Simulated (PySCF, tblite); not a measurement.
# 1,2-diethylbenzene (C₁₀H₁₄): geometry, infrared bands and NMR shifts

What infrared bands and NMR shifts should 1,2-diethylbenzene (C₁₀H₁₄) (`CCc1ccccc1CC`) show?

Computed with tblite 0.8.0 and PySCF 2.14.0, with density-fitted response routines of our own, on a single molecule in the gas phase. Atoms count from 0, in the outputs and in this text.

## Step 1: The molecule as given

24 atoms, charge 0, multiplicity 1; geometry from: force field or distance geometry start.

Bonds of the start (Å): C0–C1 1.52, C1–C2 1.50, C2–C3 1.42, C3–C4 1.38, C4–C5 1.39, C5–C6 1.40, C6–C7 1.41, C7–C8 1.51, C8–C9 1.52, C7–C2 1.41, C0–H10 1.09, C0–H11 1.11, C0–H12 1.08, C1–H13 1.10, C1–H14 1.10, C3–H15 1.10, C4–H16 1.09, C5–H17 1.08, C6–H18 1.08, C8–H19 1.10, C8–H20 1.08, C9–H21 1.10, C9–H22 1.11, C9–H23 1.09.

## Step 2: Geometry optimisation with GFN2-xTB

What the job is given:

```
{"job": {"kind": "relax", "xc": "GFN2-xTB", "basis": "xTB"}, "charge": 0, "multiplicity": 1}
C     -0.738700    -2.578500    -0.605000
C     -0.382800    -1.681400     0.564300
C     -0.653100    -0.231500     0.295100
C     -1.947400     0.271600     0.582300
C     -2.285400     1.592800     0.353800
C     -1.349000     2.455500    -0.206900
C     -0.068000     1.988300    -0.517300
C      0.294600     0.648600    -0.276000
C      1.700000     0.210200    -0.629300
C      2.657400     0.435000     0.528100
H     -0.532800    -3.624200    -0.371200
H     -1.817500    -2.500200    -0.839800
H     -0.189300    -2.303900    -1.493200
H     -0.940800    -2.003200     1.456100
H      0.670400    -1.823500     0.843400
H     -2.699800    -0.395300     1.033000
H     -3.279300     1.958900     0.589800
H     -1.602300     3.489100    -0.394200
H      0.654500     2.678700    -0.936400
H      2.045700     0.779000    -1.500200
H      1.711000    -0.829900    -0.936400
H      3.667900     0.117700     0.241400
H      2.716300     1.502200     0.814700
H      2.356400    -0.136400     1.411500
```

Run with:

```bash
> OMP_NUM_THREADS=1 python probes_run.py task.json out
```

One launch serves the whole session: the jobs run in the order shown.

The program printed:

```text
step      E/eV     max force
  0    -776.72559    1.269
  1    -776.78164    0.415
  2    -776.79425    0.258
  3    -776.80519    0.200
  4    -776.80948    0.130
  5    -776.81241    0.083
  6    -776.81432    0.092
  7    -776.81564    0.064
  8    -776.81640    0.046
  9    -776.81694    0.051
 10    -776.81736    0.054
 11    -776.81768    0.043
 12    -776.81794    0.035
 13    -776.81817    0.031
 14    -776.81841    0.037
 15    -776.81870    0.046
 16    -776.81907    0.042
 17    -776.81947    0.038
 18    -776.81979    0.029
 19    -776.82000    0.031
 20    -776.82014    0.028
 21    -776.82027    0.023
 22    -776.82038    0.018
 23    -776.82045    0.013
 24    -776.82048    0.012
 25    -776.82052    0.015
 26    -776.82056    0.017
 27    -776.82062    0.016
 28    -776.82068    0.019
 29    -776.82075    0.021
 30    -776.82087    0.023
 31    -776.82102    0.028
 32    -776.82117    0.024
 33    -776.82127    0.019
 34    -776.82135    0.021
 35    -776.82145    0.021
 36    -776.82157    0.027
 37    -776.82170    0.032
 38    -776.82181    0.027
 39    -776.82189    0.020
 40    -776.82194    0.013
 41    -776.82197    0.010
```

Step by step: (not every step is listed)

```tsv
step	energy from step 0 (eV)	largest force (eV/Å)
0	0.0000	1.2690
1	-0.0561	0.4151
2	-0.0687	0.2576
3	-0.0796	0.2004
4	-0.0839	0.1296
5	-0.0868	0.0828
6	-0.0887	0.0922
7	-0.0901	0.0640
8	-0.0908	0.0457
10	-0.0918	0.0536
12	-0.0924	0.0351
14	-0.0928	0.0374
16	-0.0935	0.0423
18	-0.0942	0.0288
20	-0.0946	0.0283
22	-0.0948	0.0181
24	-0.0949	0.0124
26	-0.0950	0.0172
28	-0.0951	0.0191
30	-0.0953	0.0226
32	-0.0956	0.0235
34	-0.0958	0.0215
36	-0.0960	0.0271
37	-0.0961	0.0316
38	-0.0962	0.0269
39	-0.0963	0.0203
40	-0.0964	0.0132
41	-0.0964	0.0099
```

Distances of close pairs at the start and the end, largest changes first:

```tsv
bond	before (Å)	after (Å)	change (Å)
C2–C3	1.418	1.390	-0.028
C3–H15	1.102	1.082	-0.020
C0–H11	1.107	1.088	-0.019
C9–H22	1.107	1.088	-0.019
C6–C7	1.409	1.390	-0.018
C2–C7	1.414	1.396	-0.018
C5–C6	1.398	1.382	-0.017
C0–C1	1.516	1.530	+0.014
```

The end geometry stands in the next job.

## Step 3: Infrared spectrum with GFN2-xTB

What the job is given:

```
{"job": {"kind": "ir", "xc": "GFN2-xTB", "basis": "xTB"}, "charge": 0, "multiplicity": 1}
C     -0.752070    -2.539645    -0.621493
C     -0.356390    -1.675471     0.577963
C     -0.645914    -0.223315     0.304742
C     -1.908617     0.267290     0.617531
C     -2.257748     1.579592     0.361679
C     -1.332754     2.429313    -0.218351
C     -0.076128     1.951185    -0.537304
C      0.283881     0.631155    -0.290434
C      1.684161     0.195139    -0.631486
C      2.627899     0.443723     0.547414
H     -0.553579    -3.589547    -0.416410
H     -1.811799    -2.422319    -0.836815
H     -0.193592    -2.247071    -1.507982
H     -0.932473    -1.997060     1.448609
H      0.698546    -1.827702     0.804775
H     -2.628517    -0.397262     1.075682
H     -3.245230     1.937642     0.613702
H     -1.590208     3.458467    -0.421703
H      0.646464     2.614105    -0.993224
H      2.038584     0.766943    -1.492166
H      1.709291    -0.860238    -0.901900
H      3.641908     0.140777     0.294564
H      2.636077     1.500091     0.806971
H      2.306472    -0.116029     1.423193
```

The program printed:

```text
mode    cm-1     km/mol
  1      73.1      0.00
  2      86.6      0.03
  3     103.9      0.00
  4     143.2      0.53
  5     196.3      0.03
  6     201.2      0.02
  7     264.7      0.01
  8     319.0      0.03
  9     352.0      0.06
 10     401.8      0.22
 11     456.2      1.55
 12     524.1      0.05
 13     533.7      0.71
 14     568.4      0.00
 15     704.8      0.00
 16     753.3      1.97
 17     780.0     17.19
 18     804.6      0.84
 19     829.1      4.51
 20     829.5      7.95
 21     885.5      0.02
 22     918.1      0.24
 23     928.9      0.02
 24    1004.6      6.89
 25    1020.7      6.16
 26    1049.8      0.28
 27    1057.4      1.06
 28    1078.6      4.47
 29    1082.1      7.54
 30    1110.3      0.01
 31    1139.8      0.94
 32    1185.2      0.01
 33    1201.9      0.48
 34    1234.6      0.41
 35    1234.6      0.65
 36    1259.8      5.53
 37    1282.7      0.11
 38    1320.6      0.36
 39    1321.4      0.19
 40    1330.2      0.39
 41    1409.1      0.01
 42    1412.5      0.98
 43    1441.6      0.46
 44    1483.0      0.29
 45    1489.8      4.37
 46    1498.7      3.14
 47    1499.4      2.65
 48    1508.8      2.89
 49    1509.5      1.91
 50    1514.4      0.01
 51    1590.2      2.85
 52    1606.8      3.43
 53    2972.3      1.29
 54    2973.0     59.64
 55    3002.2     23.03
 56    3007.4     19.93
 57    3027.2     59.95
 58    3028.2     58.08
 59    3030.8     46.77
 60    3032.3     38.36
 61    3038.4     26.17
 62    3039.4     34.15
 63    3062.8     31.85
 64    3064.3     13.27
 65    3076.4     71.93
 66    3088.3     74.76
```

The strongest bands and the atoms that carry them (share of the mass-weighted mode):

```tsv
cm⁻¹	km/mol	atoms
2973	59.6	H13 52 %, H19 34 %
3027	60.0	H21 86 %
3028	58.1	H10 87 %
3031	46.8	H23 51 %, H22 22 %
3032	38.4	H12 51 %, H11 22 %
3039	34.1	H11 62 %, H12 28 %
3076	71.9	H16 39 %, H17 35 %, H18 10 %
3088	74.8	H17 43 %, H16 40 %
```

## Step 4: NMR shieldings: PBE0/pcSseg-1

Same as in step 3 but for these lines:

```diff
@@ -1,2 +1,2 @@
-{"job": {"kind": "ir", "xc": "GFN2-xTB", "basis": "xTB"}, "charge": 0, "multiplicity": 1}
+{"job": {"kind": "nmr", "xc": "PBE0", "basis": "pcSseg-1"}, "charge": 0, "multiplicity": 1}
 C     -0.752070    -2.539645    -0.621493
```

Level: GIAO PBE0/pcSseg-1 NMR shielding, non-relativistic, gas phase.

The program printed:

```text
coarse grid: 19544 points
cycle   1  E = -388.8528153565  dE =  1.417e+00  |g| = 4.676e-01  |ddm| = 4.575e+00
cycle   2  E = -388.8534644487  dE = -6.491e-04  |g| = 4.836e-01  |ddm| = 1.133e+00
cycle   3  E = -388.9156918536  dE = -6.223e-02  |g| = 2.705e-02  |ddm| = 5.226e-01
cycle   4  E = -388.9157173390  dE = -2.549e-05  |g| = 2.372e-02  |ddm| = 5.563e-02
cycle   5  E = -388.9158529899  dE = -1.357e-04  |g| = 8.283e-03  |ddm| = 3.310e-02
cycle   6  E = -388.9158711536  dE = -1.816e-05  |g| = 1.429e-03  |ddm| = 9.354e-03
cycle   7  E = -388.9158716506  dE = -4.970e-07  |g| = 2.017e-04  |ddm| = 1.562e-03
final grid: 187288 points
cycle   8  E = -388.9773940253  dE = -7.056e-05  |g| = 9.739e-03  |ddm| = 6.204e-02
cycle   9  E = -388.9773907491  dE =  3.276e-06  |g| = 1.043e-02  |ddm| = 2.089e-02
cycle  10  E = -388.9774191349  dE = -2.839e-05  |g| = 1.039e-03  |ddm| = 1.094e-02
cycle  11  E = -388.9774193798  dE = -2.449e-07  |g| = 4.543e-04  |ddm| = 1.637e-03
cycle  12  E = -388.9774194353  dE = -5.553e-08  |g| = 7.403e-05  |ddm| = 4.828e-04
cycle  13  E = -388.9774194365  dE = -1.186e-09  |g| = 3.086e-05  |ddm| = 1.193e-04
cycle  14  E = -388.9774194367  dE = -2.324e-10  |g| = 3.190e-06  |ddm| = 3.660e-05
converged SCF energy = -388.9774194367

GIAO shielding tensors (ppm)
atom      isotropic    diamagn.    paramagn.     s11        s22        s33       span
  0 C      166.307     246.930     -80.623    153.286    158.909    186.727     33.441
  1 C      155.940     246.518     -90.579    143.336    152.590    171.893     28.557
  2 C       39.691     260.765    -221.074    -51.668     -0.895    171.635    223.303
  3 C       51.749     251.807    -200.058    -53.046     46.827    161.465    214.511
  4 C       54.904     255.078    -200.174    -53.969     42.732    175.950    229.920
  5 C       54.909     255.062    -200.153    -53.955     42.738    175.943    229.898
  6 C       51.848     251.783    -199.935    -52.880     46.794    161.631    214.511
  7 C       39.727     260.749    -221.023    -51.569     -0.911    171.659    223.228
  8 C      155.965     246.498     -90.532    143.411    152.591    171.893     28.483
  9 C      166.286     246.930     -80.644    153.273    158.884    186.702     33.429
 10 H       30.389      28.179       2.210     26.262     26.574     38.333     12.071
 11 H       30.609      30.192       0.417     25.856     29.895     36.075     10.220
 12 H       30.562      30.879      -0.317     25.438     31.099     35.149      9.711
 13 H       29.182      31.712      -2.530     25.070     27.719     34.756      9.686
 14 H       28.853      32.903      -4.050     23.862     29.639     33.058      9.196
 15 H       24.297      33.663      -9.365     20.515     23.144     29.233      8.718
 16 H       24.274      30.382      -6.108     20.845     25.097     26.880      6.035
 17 H       24.275      30.378      -6.103     20.843     25.103     26.877      6.034
 18 H       24.300      33.651      -9.350     20.516     23.159     29.226      8.709
 19 H       29.180      31.694      -2.514     25.064     27.714     34.762      9.698
 20 H       28.853      32.896      -4.043     23.865     29.636     33.057      9.192
 21 H       30.388      28.176       2.212     26.266     26.567     38.332     12.066
 22 H       30.607      30.188       0.420     25.857     29.893     36.073     10.216
 23 H       30.557      30.881      -0.323     25.430     31.101     35.141      9.711
```

Run time: 2.3 min. Hardware: 1 thread, shared host.

Shifts follow as δ = σ(reference) − σ, with reference shieldings (ppm) from runs at the same level and on the same kind of geometry: 1H TMS 31.72, 13C TMS 186.9. The references are single molecules in the gas phase. Atoms listed in one row are averaged.

```tsv
atoms	environment	σ (ppm)	δ (ppm)	δ scaled to CDCl3
C2, C7	substituted aromatic carbon	39.7	147.2	141.8
C3, C6	aromatic CH	51.8	135.1	130.0
C4, C5	aromatic CH	54.9	132.0	126.9
C1, C8	sp3 CH2 on an aromatic ring	156.0	31.0	28.3
C0, C9	methyl carbon	166.3	20.6	18.2
H16, H17	hydrogen on an aromatic CH	24.27	7.44	7.12
H15, H18	hydrogen on an aromatic CH	24.30	7.42	7.10
H13, H14, H19, H20	hydrogen on an sp3 CH2 on an aromatic ring	29.02	2.70	2.65
H10, H11, H12, H21, H22, H23	hydrogen on a methyl carbon	30.52	1.20	1.23
```

The scaled column applies a straight-line fit of computed shieldings to shifts measured in CDCl3 (root-mean-square error 0.16 ppm for H, 1.9 ppm for C).

The run also stored atomic charges by several schemes (e):

```tsv
atoms	Mulliken	IAO	Hirshfeld	ESP fit
C0, C9	-0.25	-0.41	-0.12	-0.22
C1, C8	-0.14	-0.25	-0.07	-0.02
C2, C7	-0.24	0.00	0.01	0.03
C3, C6	-0.04	-0.16	-0.06	-0.24
C4, C5	-0.06	-0.16	-0.06	-0.15
```

Mayer bond orders: C0–C1 1.03, C1–C2 1.08, C2–C3 1.42, C3–C4 1.45, C4–C5 1.42, C5–C6 1.45, C6–C7 1.42, C7–C8 1.08, C8–C9 1.03, C7–C2 1.38.

Ring of atoms C2, C3, C4, C5, C6, C7: NICS(0) -8.7, NICS(1) -11.2, NICS(1)zz -27.6 ppm.

## Step 5: What came out

```
                                 quantity                                value
strongest single infrared mode (GFN2-xTB)                 3088 cm⁻¹, 75 km/mol
             zero-point energy (GFN2-xTB)                       131.5 kcal/mol
   13C shifts against TMS (PBE0/pcSseg-1)  147.2, 135.1, 132.0, 31.0, 20.6 ppm
    1H shifts against TMS (PBE0/pcSseg-1)           7.44, 7.42, 2.70, 1.20 ppm
```

In words: Over 41 steps the energy fell by 0.096 eV; of the bonded pairs, C2–C3 changed most, 1.418 to 1.390 Å. No mode is imaginary among the 66: a minimum at this level. The strongest single mode, at 3088 cm⁻¹, moves mainly H17 and H16. GFN2-xTB is a fitted tight-binding method: band positions and strengths are rough. Its intensities can rank the bands wrongly. NICS(1)zz of -28 ppm above the planar ring from C2 marks a diatropic (aromatic) ring current.
